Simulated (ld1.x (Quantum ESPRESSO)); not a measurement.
# Hf: generating and testing a PAW potential, part 2 of 2

Task: generate the file, and judge it by its errors in other configurations, its logarithmic derivatives, its ghosts and its cutoff.

ld1.x (Quantum ESPRESSO) 7.5; PBEsol, scalar-relativistic. Step numbers count through all parts.

**3. Transferability test**

The input, Hf.test.in:

```
 &input
   title='Hf', zed=72., rel=1, dft='PBESOL', iswitch=2,
   config='[Xe] 4f14 5d2 6s1 6p0'
 /
 &test
   file_pseudo='Hf.UPF', nconf=8,
   configts(1)='4f14 5s2 5p6 5d2 6s1 6p0',
   configts(2)='4f14 5s2 5p6 5d2 6s2 6p0',
   configts(3)='4f14 5s2 5p6 5d2 6s0 6p0',
   configts(4)='4f14 5s2 5p6 5d1 6s0 6p0',
   configts(5)='4f14 5s2 5p6 5d3 6s1 6p0',
   configts(6)='4f13 5s2 5p6 5d2 6s2 6p0',
   configts(7)='4f14 5s1 5p6 5d2 6s2 6p0',
   configts(8)='4f14 5s2 5p6 5d3 6s0 6p0'
 /
```

Run with:

```
$ ld1.x < Hf.test.in > Hf.test.out
```

Hf.test.out, the pseudopotential blocks, each with the warnings that came before it:

```text
     ---------------------- Testing the pseudopotential ----------------------

     Hf
     scalar relativistic calculation

     atomic number is 72.00   valence charge is 26.00
     dft =SLA  PW   PSX  PSC   lsd =0 sic =0 latt =0  beta=0.20 tr2=1.0E-14
     mesh =1271 r(mesh) =  99.31870 xmin = -7.00 dx = 0.01250

     n l     nl             e AE (Ry)        e PS (Ry)    De AE-PS (Ry)
     4 3     4F   1(14.00)       -1.75026       -1.75016       -0.00010
     1 0     5S   1( 2.00)       -5.43843       -5.43829       -0.00014
     2 1     5P   1( 6.00)       -3.12754       -3.12752       -0.00003
     3 2     5D   1( 2.00)       -0.67976       -0.67972       -0.00004
     2 0     6S   1( 1.00)       -0.80898       -0.80898       -0.00000
     3 1     6P   1( 0.00)       -0.46543       -0.46540       -0.00003

     eps = 4.1E-15  iter = 16

     Etot =  -30146.738930 Ry,  -15073.369465 Ha, -410167.278537 eV
     Etotps = -1142.546357 Ry,    -571.273178 Ha,  -15545.135109 eV

     Ekin =    1079.488705 Ry,     539.744353 Ha,   14687.192056 eV
     Encl =   -2185.354721 Ry,   -1092.677360 Ha,  -29733.265692 eV
     Ehrt =     569.023036 Ry,     284.511518 Ha,    7741.952803 eV
     Ecxc =    -605.703377 Ry,    -302.851689 Ha,   -8241.014276 eV
     (Ecc =    -121.052473 Ry,     -60.526236 Ha,   -1647.002795 eV)

     ---------------------- End of pseudopotential test ----------------------

     ---------------------- Testing the pseudopotential ----------------------

     Hf
     scalar relativistic calculation

     atomic number is 72.00   valence charge is 26.00
     dft =SLA  PW   PSX  PSC   lsd =0 sic =0 latt =0  beta=0.20 tr2=1.0E-14
     mesh =1271 r(mesh) =  99.31870 xmin = -7.00 dx = 0.01250

     n l     nl             e AE (Ry)        e PS (Ry)    De AE-PS (Ry)
     4 3     4F   1(14.00)       -1.23918       -1.21073       -0.02845  !
     1 0     5S   1( 2.00)       -4.92741       -4.91415       -0.01326  !
     2 1     5P   1( 6.00)       -2.61577       -2.60861       -0.00716  !
     3 2     5D   1( 2.00)       -0.19948       -0.19850       -0.00098
     2 0     6S   1( 2.00)       -0.37710       -0.37747        0.00037
     3 1     6P   1( 0.00)       -0.10069       -0.10160        0.00091

     eps = 5.0E-15  iter = 47

     Etot =  -30147.327533 Ry,  -15073.663767 Ha, -410175.286894 eV
     Etotps = -1143.135138 Ry,    -571.567569 Ha,  -15553.145882 eV
     dEtot_ae =      -0.588603 Ry
     dEtot_ps =      -0.588781 Ry,   Delta E=       0.000178 Ry

     Ekin =    1082.561574 Ry,     541.280787 Ha,   14729.000560 eV
     Encl =   -2202.013707 Ry,   -1101.006853 Ha,  -29959.922749 eV
     Ehrt =     582.446407 Ry,     291.223203 Ha,    7924.587071 eV
     Ecxc =    -606.129411 Ry,    -303.064706 Ha,   -8246.810764 eV
     (Ecc =    -121.052473 Ry,     -60.526236 Ha,   -1647.002795 eV)

     ---------------------- End of pseudopotential test ----------------------

     ---------------------- Testing the pseudopotential ----------------------

     Hf
     scalar relativistic calculation

     atomic number is 72.00   valence charge is 26.00
     dft =SLA  PW   PSX  PSC   lsd =0 sic =0 latt =0  beta=0.20 tr2=1.0E-14
     mesh =1271 r(mesh) =  99.31870 xmin = -7.00 dx = 0.01250

     n l     nl             e AE (Ry)        e PS (Ry)    De AE-PS (Ry)
     4 3     4F   1(14.00)       -2.34716       -2.39385        0.04669  !
     1 0     5S   1( 2.00)       -6.03507       -6.05187        0.01680  !
     2 1     5P   1( 6.00)       -3.72237       -3.73056        0.00819  !
     3 2     5D   1( 2.00)       -1.22693       -1.23674        0.00981  !
     2 0     6S   1( 0.00)       -1.27842       -1.27653       -0.00189
     3 1     6P   1( 0.00)       -0.87096       -0.87175        0.00079

     eps = 2.9E-15  iter = 46

     Etot =  -30145.698005 Ry,  -15072.849003 Ha, -410153.116035 eV
     Etotps = -1141.505189 Ry,    -570.752595 Ha,  -15530.969303 eV
     dEtot_ae =       1.040925 Ry
     dEtot_ps =       1.041168 Ry,   Delta E=      -0.000243 Ry

     Ekin =    1073.977763 Ry,     536.988881 Ha,   14612.211864 eV
     Encl =   -2163.991791 Ry,   -1081.995895 Ha,  -29442.608226 eV
     Ehrt =     553.716265 Ry,     276.858133 Ha,    7533.693581 eV
     Ecxc =    -605.207427 Ry,    -302.603713 Ha,   -8234.266522 eV
     (Ecc =    -121.052473 Ry,     -60.526236 Ha,   -1647.002795 eV)

     ---------------------- End of pseudopotential test ----------------------

     Warning: n=3, l=1 expected 1 nodes, found 2
     ---------------------- Testing the pseudopotential ----------------------

     Hf
     scalar relativistic calculation

     atomic number is 72.00   valence charge is 26.00
     dft =SLA  PW   PSX  PSC   lsd =0 sic =0 latt =0  beta=0.20 tr2=1.0E-14
     mesh =1271 r(mesh) =  99.31870 xmin = -7.00 dx = 0.01250

     n l     nl             e AE (Ry)        e PS (Ry)    De AE-PS (Ry)
     4 3     4F   1(14.00)       -3.24803       -3.23092       -0.01711  !
     1 0     5S   1( 2.00)       -6.93224       -6.93096       -0.00127
     2 1     5P   1( 6.00)       -4.59757       -4.59793        0.00036
     3 2     5D   1( 1.00)       -1.99168       -1.96399       -0.02769  !
     2 0     6S   1( 0.00)       -1.89303       -1.89240       -0.00063
     3 1     6P   1( 0.00)       -1.40130       -1.45904        0.05774  !

     eps = 5.7E-15  iter = 21

     Etot =  -30144.097638 Ry,  -15072.048819 Ha, -410131.341933 eV
     Etotps = -1139.913308 Ry,    -569.956654 Ha,  -15509.310661 eV
     dEtot_ae =       2.641292 Ry
     dEtot_ps =       2.633048 Ry,   Delta E=       0.008243 Ry

     Ekin =    1079.283985 Ry,     539.641992 Ha,   14684.406689 eV
     Encl =   -2148.173237 Ry,   -1074.086618 Ha,  -29227.385832 eV
     Ehrt =     533.687938 Ry,     266.843969 Ha,    7261.194306 eV
     Ecxc =    -604.711994 Ry,    -302.355997 Ha,   -8227.525824 eV
     (Ecc =    -121.052473 Ry,     -60.526236 Ha,   -1647.002795 eV)

     ---------------------- End of pseudopotential test ----------------------

     ---------------------- Testing the pseudopotential ----------------------

     Hf
     scalar relativistic calculation

     atomic number is 72.00   valence charge is 26.00
     dft =SLA  PW   PSX  PSC   lsd =0 sic =0 latt =0  beta=0.20 tr2=1.0E-14
     mesh =1271 r(mesh) =  99.31870 xmin = -7.00 dx = 0.01250

     n l     nl             e AE (Ry)        e PS (Ry)    De AE-PS (Ry)
     4 3     4F   1(14.00)       -1.13777       -1.13764       -0.00012
     1 0     5S   1( 2.00)       -4.82454       -4.79931       -0.02523  !
     2 1     5P   1( 6.00)       -2.52090       -2.49897       -0.02193  !
     3 2     5D   1( 3.00)       -0.14697       -0.15127        0.00430
     2 0     6S   1( 1.00)       -0.34951       -0.34038       -0.00913  !
     3 1     6P   1( 0.00)       -0.09180       -0.08885       -0.00295

     eps = 8.8E-15  iter = 53

     Etot =  -30147.136839 Ry,  -15073.568420 Ha, -410172.692374 eV
     Etotps = -1142.947368 Ry,    -571.473684 Ha,  -15550.591143 eV
     dEtot_ae =      -0.397910 Ry
     dEtot_ps =      -0.401011 Ry,   Delta E=       0.003101 Ry

     Ekin =    1076.648171 Ry,     538.324086 Ha,   14648.544618 eV
     Encl =   -2198.099102 Ry,   -1099.049551 Ha,  -29906.661840 eV
     Ehrt =     584.608847 Ry,     292.304424 Ha,    7954.008573 eV
     Ecxc =    -606.105284 Ry,    -303.052642 Ha,   -8246.482494 eV
     (Ecc =    -121.052473 Ry,     -60.526236 Ha,   -1647.002795 eV)

     ---------------------- End of pseudopotential test ----------------------
```

3 tests gave no usable energy difference (4f13 5s2 5p6 5d2 6s2 6p0; 4f14 5s1 5p6 5d2 6s2 6p0; 4f14 5s2 5p6 5d3 6s0 6p0); the test run stopped with "negative rho".

The tests as a table, with energies relative to 4f14 5s2 5p6 5d2 6s1 6p0. A star marks tests that logged a warning.

| valence configuration | charge | ΔE all-electron (eV) | error AE − PS (meV) |
| --- | --- | --- | --- |
| 4f14 5s2 5p6 5d2 6s2 6p0 | 0 | -8.008 | +2.4 |
| 4f14 5s2 5p6 5d2 6s0 6p0 | +2 | 14.163 | -3.3 |
| 4f14 5s2 5p6 5d1 6s0 6p0 * | +3 | 35.937 | +112 |
| 4f14 5s2 5p6 5d3 6s1 6p0 | 0 | -5.414 | +42 |

**4. Does it scatter like the atom?**

Taken from the files of the generation run. The phase is arctan(r·u′/u) with u = r·R, unwrapped, with energies in Ry. A pole is an energy at which the radial function vanishes at the test radius. The pseudo phase is shifted by a multiple of π to meet the all-electron one at the reference energy. Levels narrower than the energy grid can be missing from the poles. Left out: s, p, where the overlap operator is not positive , so their phases aren't trusted. The last column is the largest difference on the grid between −1 and +1 Ry.

```tsv
channel	radius (bohr)	reference (Ry)	poles AE	poles PS	window around the reference with phases within 0.05 rad (Ry)	largest difference near zero (rad)
d	3.60	-0.68	-0.48, 2.62	-0.48, 2.55, 4.98	below 3.2	0.045
f	3.60	-1.75	-1.75, 1.71	-1.75, 1.71	the whole range	0.001
```

Phases (rad) along the scan:

```
E (Ry)    d AE    d PS    f AE    f PS
 -7.00   1.462   1.462   1.466   1.466
 -6.48   1.457   1.457   1.462   1.462
 -5.96   1.452   1.452   1.457   1.457
 -5.44   1.446   1.445   1.452   1.452
 -4.92   1.438   1.438   1.446   1.446
 -4.40   1.430   1.429   1.439   1.439
 -3.88   1.419   1.419   1.431   1.431
 -3.36   1.406   1.405   1.420   1.420
 -2.84   1.388   1.387   1.407   1.407
 -2.32   1.362   1.361   1.391   1.391
 -1.80   1.318   1.317   1.361   1.361
 -1.28   1.216   1.213  -1.806  -1.806
 -0.76  -0.339  -0.342  -1.863  -1.863
 -0.24  -1.731  -1.735  -1.983  -1.983
  0.28  -1.991  -2.003  -2.431  -2.431
  0.80  -3.023  -3.067  -4.130  -4.130
  1.32  -4.341  -4.343  -4.594  -4.594
  1.84  -4.583  -4.583  -4.741  -4.742
  2.36  -4.679  -4.684  -4.860  -4.861
  2.88  -4.742  -4.762  -5.105  -5.108
  3.40  -4.800  -4.888  -6.809  -6.825
  3.92  -4.881  -6.897  -7.612  -7.614
  4.44  -5.066  -7.758  -7.754  -7.754
  4.96  -6.230  -7.852  -7.819  -7.820
```

**5. Plane-wave convergence, by spherical Bessel functions**

This step uses the generator's waves and projectors in a separate script. Basis: spherical Bessel functions vanishing at 20 bohr, q² up to the cutoff; potential fixed at the reference.

No cutoffs are read. The overlap operator is not positive in s, p (lowest eigenvalue -0.665), so the test is not defined there. The ghost test is not conclusive.

**6. Results**

What follows sums up all 2 parts.

| quantity | value |
| --- | --- |
| cutoffs | not determined |
| bound ghosts | not determined |
| largest test error (AE − PS) | +112 meV, for 4f14 5s2 5p6 5d1 6s0 6p0 (this test logged a warning) (3 tests unsolved) |
| largest phase difference near zero energy, channels read | 0.045 rad |
| lowest eigenvalue of the overlap (Bessel basis) | -0.665 (p) |

The overlap operator is not positive definite in s, p, so a plane-wave run would break down once the basis is large enough. By total energies transferability is poor: the largest error is 112 meV on 35.9 eV, for 4f14 5s2 5p6 5d1 6s0 6p0. The test run broke off, so later configurations gave nothing; the verdict rests on few tests. No cutoffs are read. Ghosts could not be judged. Of the channels read, d scatters worst near zero energy, by up to 0.04 rad.

Cost: the run behind this took 3.3 s of wall time on one thread of Arm Neoverse V1. The machine was shared with other jobs.
